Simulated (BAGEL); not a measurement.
**C2H3BCl2 (BCl2(vinyl)): HF/STO-3G (density fitting with qzvpp-jkfit)**

What is the electronic atomisation energy of C2H3BCl2 (BCl2(vinyl)) at HF/STO-3G (density fitting with qzvpp-jkfit)? 

The calculation is run with BAGEL 1.2.2.

20 further runs of the same task are left out: 20 set aside as unsound or not needed.

### Step 1. Starting point

C2H3BCl2 has 8 atoms, charge 0, and is taken as a singlet. SMILES: `C=CB(Cl)Cl`. Geometry: relaxed at GFN2-xTB.

Bond lengths: B1–Cl2 1.721 Å, B1–Cl3 1.721 Å, B1–C4 1.553 Å, C4–C5 1.333 Å, C4–H6 1.084 Å, C5–H7 1.078 Å, C5–H8 1.078 Å. Angles: Cl2–B1–Cl3 118.4°, Cl2–B1–C4 120.4°, Cl3–B1–C4 121.2°, B1–C4–C5 124.4°, B1–C4–H6 117.7°, C5–C4–H6 117.9°, C4–C5–H7 121.2°, C4–C5–H8 122.4°, H7–C5–H8 116.4°.

### Step 2. The energy at HF/STO-3G (density fitting with qzvpp-jkfit)

Contents of input.json:

```json
{ "bagel": [

{
  "title": "molecule",
  "basis": "sto-3g",
  "df_basis": "qzvpp-jkfit",
  "angstrom": true,
  "geometry": [
    { "atom": "B", "xyz": [       0.701500,       0.957360,      -0.370630 ] },
    { "atom": "Cl", "xyz": [       1.986300,       1.292950,      -1.465740 ] },
    { "atom": "Cl", "xyz": [       0.094220,       2.244180,       0.598110 ] },
    { "atom": "C", "xyz": [       0.112350,      -0.475680,      -0.267740 ] },
    { "atom": "C", "xyz": [      -0.862990,      -0.830090,       0.568890 ] },
    { "atom": "H", "xyz": [       0.525770,      -1.238100,      -0.917720 ] },
    { "atom": "H", "xyz": [      -1.309690,      -0.114640,       1.240520 ] },
    { "atom": "H", "xyz": [      -1.247450,      -1.835970,       0.614300 ] }
  ]
},

{
  "title": "hf"
},

{
  "title": "print",
  "file": "orbitals.molden",
  "orbitals": true
}

]}
```

Launch:

```sh
BAGEL_NUM_THREADS=1 BAGEL input.json > input.out
```

What it wrote:

```text
* using 1 threads per process

  ===============================================================
  ===============================================================

  *** Geometry ***

  { "atom" : "B", "xyz" : [      1.325643,      1.809148,     -0.700389 ] },
  { "atom" : "Cl", "xyz" : [      3.753563,      2.443321,     -2.769847 ] },
  { "atom" : "Cl", "xyz" : [      0.178050,      4.240886,      1.130264 ] },
  { "atom" : "C", "xyz" : [      0.212311,     -0.898905,     -0.505955 ] },
  { "atom" : "C", "xyz" : [     -1.630815,     -1.568643,      1.075046 ] },
  { "atom" : "H", "xyz" : [      0.993561,     -2.339670,     -1.734239 ] },
  { "atom" : "H", "xyz" : [     -2.474955,     -0.216638,      2.344243 ] },
  { "atom" : "H", "xyz" : [     -2.357339,     -3.469480,      1.160859 ] },

  Number of auxiliary basis functions:      535

  Since a DF basis is specified, we compute 2- and 3-index integrals:
    o Being stored without compression. Storage requirement is 0.006 GB

  Number of basis functions:       36
  Number of electrons      :       54

    * METHOD: MOLECULE                             0.18

  *** RHF ***

  === Nuclear Repulsion ===
   233.9434767536

      * DIIS with orbital gradients will be used.

  === RHF iteration (sto-3g) ===
      0      -1010.04780977          0.01224616           0.02
      1      -1010.13106298          0.00374591           0.02
      2      -1010.13761233          0.00088963           0.02
      3      -1010.13808418          0.00029774           0.02
      4      -1010.13812266          0.00003735           0.02
      5      -1010.13812373          0.00001223           0.02
      6      -1010.13812386          0.00000268           0.02
      7      -1010.13812387          0.00000059           0.02
      8      -1010.13812387          0.00000013           0.02
      9      -1010.13812387          0.00000005           0.02
     10      -1010.13812387          0.00000002           0.02
     11      -1010.13812387          0.00000000           0.02
    * SCF iteration converged.

    * Permanent dipole moment:
           (    0.516288,     0.869375,    -0.219345) a.u.

    * METHOD: HF                                   0.32

    * METHOD: PRINT                                0.00

  ===============================================================
```

Wall time 0.72 s (1 thread of AMD EPYC 9R45 (Zen 5), shared host).

### Step 3. The B atom, same level

Contents of job.json:

```json
{ "bagel": [

{
  "title": "molecule",
  "basis": "sto-3g",
  "df_basis": "qzvpp-jkfit",
  "angstrom": "true",
  "geometry": [
    { "atom": "B", "xyz": [       0.000000,       0.000000,       0.000000 ] }
  ]
},

{
  "title": "uhf",
  "nopen": 1
},

{
  "title": "print",
  "file": "orbitals.molden",
  "orbitals": "true"
}

]}
```

Run the same way, it converges to -24.14912 Eh (log not shown).

### Step 4. The C atom

Contents of hf.json:

```json
{ "bagel" : [

{
  "title" : "molecule",
  "basis" : "sto-3g",
  "df_basis" : "qzvpp-jkfit",
  "angstrom" : "true",
  "geometry" : [
    { "atom" : "C", "xyz" : [       0.000000,       0.000000,       0.000000 ] }
  ]
},

{ "title" : "uhf", "nopen" : 2 },

{ "title" : "print", "file" : "orbitals.molden", "orbitals" : "true" }

]}
```

Run the same way, it converges to -37.19852 Eh (log not shown).

### Step 5. The Cl atom

Contents of input.json:

```json
{ "bagel": [

{
  "title": "molecule",
  "basis": "sto-3g",
  "df_basis": "qzvpp-jkfit",
  "angstrom": true,
  "geometry": [
    { "atom": "Cl", "xyz": [    0.000000,    0.000000,    0.000000 ] }
  ]
},
{ "title": "uhf", "nopen": 1 },
{ "title": "print", "file": "orbitals.molden", "orbitals": true }

]}
```

Launch:

```sh
BAGEL_NUM_THREADS=1 BAGEL input.json > input.out
```

What it wrote:

```text
* using 1 threads per process

  ===============================================================
  ===============================================================

  *** Geometry ***

  { "atom" : "Cl", "xyz" : [      0.000000,      0.000000,      0.000000 ] },

  Number of auxiliary basis functions:      128

  Since a DF basis is specified, we compute 2- and 3-index integrals:
    o Being stored without compression. Storage requirement is 0.000 GB

  Number of basis functions:        9
  Number of electrons      :       17

    * METHOD: MOLECULE                             0.01

  *** Open-shell HF ***

  === Nuclear Repulsion ===
     0.0000000000

      * DIIS with orbital gradients will be used.

  === UHF iteration (sto-3g) ===
      0       -454.54242124          0.00434537           0.00
      1       -454.54244900          0.00037058           0.00
      2       -454.54244920          0.00003160           0.00
      3       -454.54244920          0.00000000           0.00
    * SCF iteration converged.

    * S^2 (UHF) is 0.7500

    * Permanent dipole moment:
           (   -0.000000,    -0.000000,    -0.000000) a.u.

    * METHOD: UHF                                  0.01

    * METHOD: PRINT                                0.00

  ===============================================================
```

Run time: 0.22 s. Hardware: 1 thread of AMD EPYC 9R45 (Zen 5), shared host.

### Step 6. The H atom, same level

Contents of job.json:

```json
{ "bagel" : [

{
  "title" : "molecule",
  "basis" : "sto-3g",
  "df_basis" : "qzvpp-jkfit",
  "angstrom" : true,
  "geometry" : [
    { "atom" : "H", "xyz" : [       0.000000,       0.000000,       0.000000 ] }
  ]
},

{
  "title" : "uhf",
  "nopen" : 1
},

{
  "title" : "print",
  "file" : "orbitals.molden",
  "orbitals" : true
}

]}
```

Run the same way, it converges to -0.46658 Eh (log not shown).

### Step 7. What came out

Level: HF/STO-3G (density fitting with qzvpp-jkfit).

```
                     quantity           value
       molecule: total energy  -1010.13812 Eh
      molecule: dipole moment          2.63 D
        molecule: HOMO energy        -9.70 eV
        molecule: LUMO energy         4.29 eV
      molecule: HOMO–LUMO gap        13.99 eV
         B atom: total energy    -24.14912 Eh
        B atom: dipole moment          0.00 D
                 B atom: ⟨S²⟩           0.750
         C atom: total energy    -37.19852 Eh
        C atom: dipole moment          0.00 D
                 C atom: ⟨S²⟩           2.000
        Cl atom: total energy   -454.54245 Eh
       Cl atom: dipole moment          0.00 D
                Cl atom: ⟨S²⟩           0.750
         H atom: total energy     -0.46658 Eh
        H atom: dipole moment          0.00 D
                 H atom: ⟨S²⟩           0.750
electronic atomisation energy       30.132 eV
```

Taking the molecule apart into free atoms costs 30.13 eV (695 kcal/mol), before zero-point energy and without spin-orbit coupling. Hartree–Fock lacks the correlation of the bonding pairs, which as a rule makes this value much too low; in minimal bases other errors can mask that. In a minimal basis such a difference can be off by several eV, whatever the method.
